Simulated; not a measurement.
# ZrPRu: the cost of one run

Method: DFT PBE, scalar-relativistic, plane waves, PAW.

2 further runs of the same task are left out: 2 set aside as unsound or not needed.

## Step 1: The starting structure

It takes space group P-62m (No. 189, hexagonal). Conventional cell: a = 6.474 Å, b = 6.474 Å, c = 3.810 Å, α = 90.00°, β = 90.00°, γ = 120.00°. Zr (site symmetry m2m) is surrounded by 5 P at 2.69 to 2.72 Å and 6 Ru at 2.91 to 3.02 Å. P (site symmetry -6) is surrounded by 3 Ru at 2.50 Å and 6 Zr at 2.72 Å. P (site symmetry -62m) is surrounded by 6 Ru at 2.48 Å and 3 Zr at 2.69 Å. Around Ru (site symmetry m2m) lie 4 P at 2.48 to 2.50 Å and 2 Ru at 2.74 Å.

Coordinates:

```xyz
18
Lattice="3.2368 -5.6063 0.0000 0.0000 0.0000 -3.8103 9.7103 5.6063 0.0000" Properties=species:S:1:pos:R:3 pbc="T T T"
Zr    4.5820   -3.2762   -3.8103
Zr    7.8188    2.3300   -3.8103
Zr    3.7831    0.0000    0.0000
Zr   10.2566    0.0000    0.0000
Zr    1.3452   -2.3300   -3.8103
Zr    7.8188   -2.3300   -3.8103
P     3.2368    1.8688   -1.9051
P     9.7103    1.8688   -1.9051
P     3.2368   -1.8688   -1.9051
P     9.7103   -1.8688   -1.9051
P     6.4736    0.0000    0.0000
P     0.0000    0.0000    0.0000
Ru    5.6823   -1.3704   -1.9051
Ru    8.9191    4.2358   -1.9051
Ru    1.5824    0.0000   -1.9051
Ru    8.0560    0.0000   -1.9051
Ru    2.4456   -4.2358   -1.9051
Ru    5.6823    1.3704   -1.9051
```

It goes back to an entry of the Materials Project, which need not be the stable form.

It is built from the cell relaxed beforehand with the same method (15.36 Å³/atom).

## Step 2: The reference: the undisturbed cell on the scan's mesh

Input file input.yaml:

```yaml
crystal:
  lattice:
    - [3.2367782997, -5.6062644679, 0.0]
    - [0.0, 0.0, -3.8102741877]
    - [9.7103348991, 5.6062644679, 0.0]
  atoms:
    - { symbol: Zr, position: [0.7921943716, 1.0, 0.2078056284] }
    - { symbol: Zr, position: [0.2921943716, 1.0, 0.7078056284] }
    - { symbol: Zr, position: [0.2921943716, 0.0, 0.2921943716] }
    - { symbol: Zr, position: [0.7921943716, 0.0, 0.7921943716] }
    - { symbol: Zr, position: [0.4156112567, 1.0, 0.0] }
    - { symbol: Zr, position: [0.9156112567, 1.0, 0.5] }
    - { symbol: P, position: [0.0, 0.5, 0.3333333333] }
    - { symbol: P, position: [0.5, 0.5, 0.8333333333] }
    - { symbol: P, position: [0.5, 0.5, 0.1666666667] }
    - { symbol: P, position: [1.0, 0.5, 0.6666666667] }
    - { symbol: P, position: [0.5, 0.0, 0.5] }
    - { symbol: P, position: [0.0, 0.0, 0.0] }
    - { symbol: Ru, position: [0.6222224525, 0.5, 0.3777775475] }
    - { symbol: Ru, position: [0.1222224525, 0.5, 0.8777775475] }
    - { symbol: Ru, position: [0.1222224525, 0.5, 0.1222224525] }
    - { symbol: Ru, position: [0.6222224525, 0.5, 0.6222224525] }
    - { symbol: Ru, position: [0.7555550951, 0.5, 0.0] }
    - { symbol: Ru, position: [0.2555550951, 0.5, 0.5] }
basis:
  ecutwfc: 420
kpoints:
  mp_grid: { grid: [6, 10, 4] }
hamiltonian:
  xc: pbe
scf:
  occupations: { method: gaussian, width: 0.15 }
output:
  forces: true
  stress: true
  eigenvalues: true
```

Command:

```console
$ dft run input.yaml --threads 2 --pin off --max-ram 5120MiB --backend cpu --events-out ev --progress --plain --runs-dir out
```

What time and memory should one allow on 2 threads of Arm Neoverse V2, shared host?

About 2 min, with a peak of 1.8 GiB.
